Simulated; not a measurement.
**Hg2I: one candidate structure**

Where does Hg2I go from the start given, anti-rutile type (P4_2/mnm, No. 136)?

Computed with an electronic-structure code (DFT PBE, scalar-relativistic, plane waves, PAW, unless a step's input says otherwise).

## Step 1: The structure to begin with

The structure is tetragonal, space group P4_2/mnm (No. 136). The conventional cell has a = 6.737 Å, b = 6.737 Å, c = 4.339 Å, α = 90.00°, β = 90.00°, γ = 90.00°. Hg (site symmetry m2m) has 3 I at 2.85 to 2.92 Å as nearest neighbours. I (site symmetry mmm) is surrounded by 6 Hg at 2.85 to 2.92 Å.

Structure file:

```xyz
6
Lattice="6.7372 0.0000 0.0000 0.0000 6.7372 0.0000 0.0000 0.0000 4.3394" Properties=species:S:1:pos:R:3 pbc="T T T"
Hg    2.0616    2.0616    0.0000
Hg    1.3070    5.4302    2.1697
Hg    4.6756    4.6756    0.0000
Hg    5.4302    1.3070    2.1697
I     0.0000    0.0000    0.0000
I     3.3686    3.3686    2.1697
```

## Step 2: Quick check of gap, pressure and forces

input.yaml reads:

```yaml
crystal:
  lattice:
    - [6.7371887184, 0.0, 0.0]
    - [0.0, 6.7371887184, 0.0]
    - [0.0, 0.0, 4.3394299995]
  atoms:
    - { symbol: Hg, position: [0.306, 0.306, 0.0] }
    - { symbol: Hg, position: [0.194, 0.806, 0.5] }
    - { symbol: Hg, position: [0.694, 0.694, 0.0] }
    - { symbol: Hg, position: [0.806, 0.194, 0.5] }
    - { symbol: I, position: [0.0, 0.0, 0.0] }
    - { symbol: I, position: [0.5, 0.5, 0.5] }
basis:
  ecutwfc: 420
kpoints:
  mp_grid: { grid: [4, 4, 4] }
hamiltonian:
  xc: pbe
scf:
  occupations: { method: gaussian, width: 0.1 }
  lower_state_search: "off"
output:
  forces: true
  stress: true
  eigenvalues: true
```

Run with:

```bash
> dft run input.yaml --threads 1 --pin off --max-ram 2560MiB --backend cpu --events-out ev --progress --plain --runs-dir out
```

What it wrote, shortened:

```text
Warning: RAYON_NUM_THREADS=1 ignored (pool sized by the plan → 1); use --threads N
[...]
Pseudopotentials: kind: paw
Pseudopotential: Hg, paw, valence charge 20, recommended cutoff 420 eV (normal), Hg.paw
Pseudopotential: I, paw, valence charge 17, recommended cutoff 420 eV (normal), I.paw
Functional definition: PBE
[...]
Crystal: 6 atoms, lattice volume = 196.965 Å³
Basis set: ecut = 420 eV, 3855 PW (Γ), exchange–correlation on 96×96×60 points (8 copies of the dense FFT grid, shifted against one another)
Bands: 69, of which v1, the nominal top of the filled ones, is band 57 counted from 1 (56 counted from 0)
Symmetry: 16 space group operations
Space group: P42/mnm (ITA 136), of the structure as read, at distance tolerance 5.8e-5 Å
[...]
SCF converged after 9 iterations
Free energy (F): -70276.422928 eV
[...]
E sigma→0 (E₀):  -70276.407636 eV
Entropy (-TS):   -0.030585 eV (-5.097 meV/atom)
Fermi energy:    10.110906 eV
[...]
--- Forces (eV/Å), atoms counted from 1 ---
  atom   1  Hg    -0.47616839    -0.47616839     0.00000000
  atom   2  Hg     0.47616839    -0.47616839     0.00000000
  atom   3  Hg     0.47616839     0.47616839     0.00000000
  atom   4  Hg    -0.47616839     0.47616839     0.00000000
  atom   5  I     -0.00000000    -0.00000000     0.00000000
  atom   6  I      0.00000000     0.00000000     0.00000000
[...]
--- Stress (GPa, compression-positive) ---
        9.842104       0.000000       0.000000
        0.000000       9.842104       0.000000
        0.000000       0.000000      14.260574
  P = ⅓ Tr σ = 11.3149 GPa (113.149 kbar)
--- Band table (eV; the first three rows and the last of 18) ---
[...]
```

It took 13 s on 1 thread of Arm Neoverse V2, shared host; peak memory 0.51 GiB.

Read-out: pressure 11.3 GPa, largest force 0.67 eV/Å, gap on this mesh none (metal). With stress or forces this large, a rough relaxation on a coarse mesh goes ahead of the careful one.

(Part 1 of 3 ends here.)
